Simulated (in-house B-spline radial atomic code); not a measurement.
**Zn²⁷⁺: excited configurations**

How much energy does it take to promote electrons of Zn²⁷⁺ to other shells? Each configuration is solved by itself and compared with the reference.

Program: in-house B-spline radial atomic code version 1. Level of theory: Dirac-Hartree-Fock, average of configuration, Fermi nucleus, basis-set limit. These are calculated values, not measurements, unless marked.

## Step 1: The system

| Quantity | Value |
| --- | --- |
| element | zinc (Z = 30) |
| charge | +27 |
| electrons | 3 |
| configuration | [He] 2s1 |
| Hamiltonian | Dirac-Coulomb |
| nucleus | Fermi, rms radius 3.928 fm |

The outer shells:

[He] 2s1
```
[He] core
2s [↑ ]
```

The boxes draw the filling by Hund's rule, which heavy ions in jj coupling don't follow; these runs average over all states of the configuration.

The run's settings:

```ini
Z = 30
electrons = 3.0
configuration = [He] 2s1
hamiltonian = dirac
method = hf
spin_polarised = False
nucleus = fermi
rms_radius = 3.9283
mass_number = 64
atomic_mass = 63.929141776
speed_of_light = 137.035999084
```

This reference run was done before. Its total energy is -994.357317 hartree, and its levels are (the highest eight at most):

```csv
orbital,occupation,energy (eV),<r> (bohr)
1s1/2,2,-11721.7,0.04987
2s1/2,1,-2783.49,0.2052
```

## Step 2: [He] 6s1

Settings: those of step 1 with these lines changed.

```diff
@@ -2,3 +2,3 @@
 electrons = 3.0
-configuration = [He] 2s1
+configuration = [He] 6s1
 hamiltonian = dirac
```

The program writes no log. Results of the run, from its result record (rounded, main fields):

```text
{
  "status": "converged",
  "scf [iteration, energy, orbital gradient]": [
    [1, -901.390774413, 2.3],
    [2, -903.124374562, 0.019],
    [3, -903.1244253, 0.0096],
    [4, -903.124438223, 0.00485],
    [5, -903.124442637, 5.48e-05],
    [6, -903.124442637, 1.34e-07]
  ],
  "energy [hartree]": {"total": -903.124442637, "kinetic": 925.207066913, "nuclear": -1848.67515058, "coulomb": 39.2219763178, "exact_exchange": -18.878335287},
  "breit [hartree]": {"gaunt": 0.3544847, "retardation": -0.0001606033, "frequency_dependence": 4.482146e-06},
  "qed [hartree]": {"self_energy": 0.5010904, "uehling": -0.04681939, "wichmann_kroll": 0.0003755986},
  "recoil [hartree]": 0.007749767,
  "total_with_corrections [hartree]": -902.307717664,
  "orbitals [hartree, bohr; first row names the columns]": [
    ["name", "occ", "eps", "<r>"],
    ["1s1/2", 2.0, -435.86134, 0.04983],
    ["6s1/2", 1.0, -11.058128, 1.8986]
  ],
  "sum_r [bohr^k]": {"-1": 61.62277, "1": 1.998284, "2": 4.035251},
  "energy_minus_base [hartree]": 91.2328744,
  "energy_minus_base_with_corrections [hartree]": 91.1736461
}
```

It took 0.11 s on 1 thread, shared host.

energy_minus_base is the energy less that of the reference run.

## Step 3: Run with [He] 2p1

Settings: those of step 2 with these lines changed.

```diff
@@ -2,3 +2,3 @@
 electrons = 3.0
-configuration = [He] 6s1
+configuration = [He] 2p1
 hamiltonian = dirac
```

Main fields:

```text
{
  "status": "converged",
  "scf [iteration, energy, orbital gradient]": [
    [1, -989.817460394, 2.24],
    [2, -991.495318777, 0.0191],
    [3, -991.49545408, 0.00976],
    [4, -991.495488783, 0.00499],
    [5, -991.495500758, 0.00012],
    [6, -991.495500761, 7.61e-07],
    [7, -991.495500761, 1.18e-08]
  ],
  "energy [hartree]": {"total": -991.495500761, "kinetic": 1014.69878206, "nuclear": -2038.54750204, "coulomb": 51.6394608477, "exact_exchange": -19.2862416262},
  "breit [hartree]": {"gaunt": 0.4046261, "retardation": -0.01179743, "frequency_dependence": -0.0005494098},
  "qed [hartree]": {"self_energy": 0.4999955, "uehling": -0.04665216, "wichmann_kroll": 0.0003742994},
  "recoil [hartree]": 0.007961988,
  "total_with_corrections [hartree]": -990.641541782,
  "orbitals [hartree, bohr; first row names the columns]": [
    ["name", "occ", "eps", "<r>"],
    ["1s1/2", 2.0, -429.8558, 0.049903],
    ["2p1/2", 0.33333, -100.17831, 0.17333],
    ["2p3/2", 0.66667, -99.056867, 0.17599]
  ],
  "sum_r [bohr^k]": {"-1": 67.95184, "1": 0.2749095, "2": 0.04359454},
  "energy_minus_base [hartree]": 2.86181628,
  "energy_minus_base_with_corrections [hartree]": 2.83982197
}
```

Run time: 0.31 s. Hardware: 1 thread, shared host.

## Step 4: Run with [He] 4f1

Settings: those of step 3 with these lines changed.

```diff
@@ -2,3 +2,3 @@
 electrons = 3.0
-configuration = [He] 2p1
+configuration = [He] 4f1
 hamiltonian = dirac
```

Main fields:

```text
{
  "status": "converged",
  "scf [iteration, energy, orbital gradient]": [
    [1, -914.854756906, 2.29],
    [2, -916.591444505, 0.0231],
    [3, -916.591521241, 0.0117],
    [4, -916.59154085, 0.00592],
    [5, -916.591547576, 7.83e-05],
    [6, -916.591547577, 2.12e-07]
  ],
  "energy [hartree]": {"total": -916.591547577, "kinetic": 938.576082881, "nuclear": -1877.53435344, "coulomb": 41.2263207951, "exact_exchange": -18.8595978163},
  "breit [hartree]": {"gaunt": 0.3532433, "retardation": -6.765333e-07, "frequency_dependence": 5.862474e-08},
  "qed [hartree]": {"self_energy": 0.4999383, "uehling": -0.04672182, "wichmann_kroll": 0.0003748194},
  "recoil [hartree]": 0.007865329,
  "total_with_corrections [hartree]": -915.776848334,
  "orbitals [hartree, bohr; first row names the columns]": [
    ["name", "occ", "eps", "<r>"],
    ["1s1/2", 2.0, -434.8498, 0.049829],
    ["4f5/2", 0.42857, -24.537451, 0.6412],
    ["4f7/2", 0.57143, -24.516069, 0.64211]
  ],
  "sum_r [bohr^k]": {"-1": 62.58474, "1": 0.7413756, "2": 0.4643103},
  "energy_minus_base [hartree]": 77.7657695,
  "energy_minus_base_with_corrections [hartree]": 77.7045154
}
```

It took 0.23 s on 1 thread, shared host.

## Step 5: [He] 3d1

Settings: those of step 4 with these lines changed.

```diff
@@ -2,3 +2,3 @@
 electrons = 3.0
-configuration = [He] 4f1
+configuration = [He] 3d1
 hamiltonian = dirac
```

Main fields:

```text
{
  "status": "converged",
  "scf [iteration, energy, orbital gradient]": [
    [1, -933.987654027, 2.29],
    [2, -935.722494853, 0.0231],
    [3, -935.722571997, 0.0117],
    [4, -935.722591712, 0.00591],
    [5, -935.722598476, 7.87e-05],
    [6, -935.722598477, 2.14e-07]
  ],
  "energy [hartree]": {"total": -935.722598477, "kinetic": 957.83984834, "nuclear": -1918.66382024, "coulomb": 43.9658182911, "exact_exchange": -18.8644448688},
  "breit [hartree]": {"gaunt": 0.3537162, "retardation": -0.0001033749, "frequency_dependence": 1.321979e-05},
  "qed [hartree]": {"self_energy": 0.4999786, "uehling": -0.04672019, "wichmann_kroll": 0.0003748066},
  "recoil [hartree]": 0.008029493,
  "total_with_corrections [hartree]": -934.907309745,
  "orbitals [hartree, bohr; first row names the columns]": [
    ["name", "occ", "eps", "<r>"],
    ["1s1/2", 2.0, -433.48247, 0.049831],
    ["3d3/2", 0.4, -43.717525, 0.37277],
    ["3d5/2", 0.6, -43.615458, 0.37411]
  ],
  "sum_r [bohr^k]": {"-1": 63.95572, "1": 0.4732357, "2": 0.1662456},
  "energy_minus_base [hartree]": 58.6347186,
  "energy_minus_base_with_corrections [hartree]": 58.574054
}
```

Wall time 0.23 s (1 thread, shared host).

Radial density 4πr²n(r) and radial functions P(r) = rR(r):

```csv
r (bohr),4πr²n,1s1/2,3d5/2
0.00285,1.645,0.9015,0.0000
0.00393,2.887,1.1943,0.0001
0.00543,4.960,1.5653,0.0002
0.00750,8.230,2.0163,0.0004
0.0104,13.10,2.5434,0.0011
0.0143,19.31,3.0885,0.0028
0.0197,26.14,3.5935,0.0069
0.0273,31.42,3.9395,0.0171
0.0376,31.80,3.9636,0.0403
0.0520,25.49,3.5478,0.0926
0.0718,14.85,2.7050,0.2015
0.0991,5.707,1.6539,0.4088
0.137,1.692,0.7420,0.7555
0.189,1.590,0.2196,1.2171
0.261,2.676,0.0362,1.6323
0.360,2.877,0.0027,1.6957
0.497,1.532,0.0001,1.2390
0.687,0.3054,0.0000,0.5541
0.948,0.01601,0.0000,0.1271
1.31,0.0001283,0.0000,0.0114
```

On the record's full grid the radial density has clear maxima near r = 0.032, 0.31 bohr.

## Step 6: Run with [He] 3s1

Settings: those of step 5 with these lines changed.

```diff
@@ -2,3 +2,3 @@
 electrons = 3.0
-configuration = [He] 3d1
+configuration = [He] 3s1
 hamiltonian = dirac
```

Main fields:

```text
{
  "status": "converged",
  "scf [iteration, energy, orbital gradient]": [
    [1, -935.214215556, 2.35],
    [2, -936.928149729, 0.00703],
    [3, -936.928161808, 0.00354],
    [4, -936.928164855, 0.00179],
    [5, -936.928165884, 1.57e-05],
    [6, -936.928165884, 2.68e-08]
  ],
  "energy [hartree]": {"total": -936.928165884, "kinetic": 959.911621657, "nuclear": -1921.29889535, "coulomb": 43.4815121807, "exact_exchange": -19.0224043718},
  "breit [hartree]": {"gaunt": 0.363517, "retardation": -0.001275485, "frequency_dependence": 3.265917e-05},
  "qed [hartree]": {"self_energy": 0.509341, "uehling": -0.04751594, "wichmann_kroll": 0.0003811638},
  "recoil [hartree]": 0.008039838,
  "total_with_corrections [hartree]": -936.095645614,
  "orbitals [hartree, bohr; first row names the columns]": [
    ["name", "occ", "eps", "<r>"],
    ["1s1/2", 2.0, -433.80359, 0.049837],
    ["3s1/2", 1.0, -44.861869, 0.46783]
  ],
  "sum_r [bohr^k]": {"-1": 64.04356, "1": 0.5675016, "2": 0.2555062},
  "energy_minus_base [hartree]": 57.4291512,
  "energy_minus_base_with_corrections [hartree]": 57.3857181
}
```

Run time: 0.1 s. Hardware: 1 thread, shared host.

## Step 7: All configurations in order

| net move | configuration | energy above the reference (eV) | with Breit, QED, recoil (eV) | largest <r> (bohr) |
| --- | --- | --- | --- | --- |
| 2s → 2p | [He] 2p1 | 77.874 | 77.275 | 0.176 |
| 2s → 3s | [He] 3s1 | 1562.73 | 1561.54 | 0.468 |
| 2s → 3d | [He] 3d1 | 1595.53 | 1593.88 | 0.374 |
| 2s → 4f | [He] 4f1 | 2116.11 | 2114.45 | 0.642 |
| 2s → 6s | [He] 6s1 | 2482.57 | 2480.96 | 1.90 |

Quantum defects of the promoted electron, δ = n − ζ/√(−2ε) with ζ = 28 and ε its orbital energy in hartree:

| promotion | δ |
| --- | --- |
| 2s → 3s | 0.044 |
| 2s → 3d | 0.003 |
| 2s → 4f | 0.002 |
| 2s → 6s | 0.046 |

What this shows: The lowest of them is 2s → 2p at 77.874 eV and the highest 2s → 6s at 2482.57 eV. Of those tabulated, the defect is largest for 6s (0.05) and least for 4f (0.00); at this charge much of the defect is relativistic. These are averages over configurations, without correlation, not spectroscopic levels.
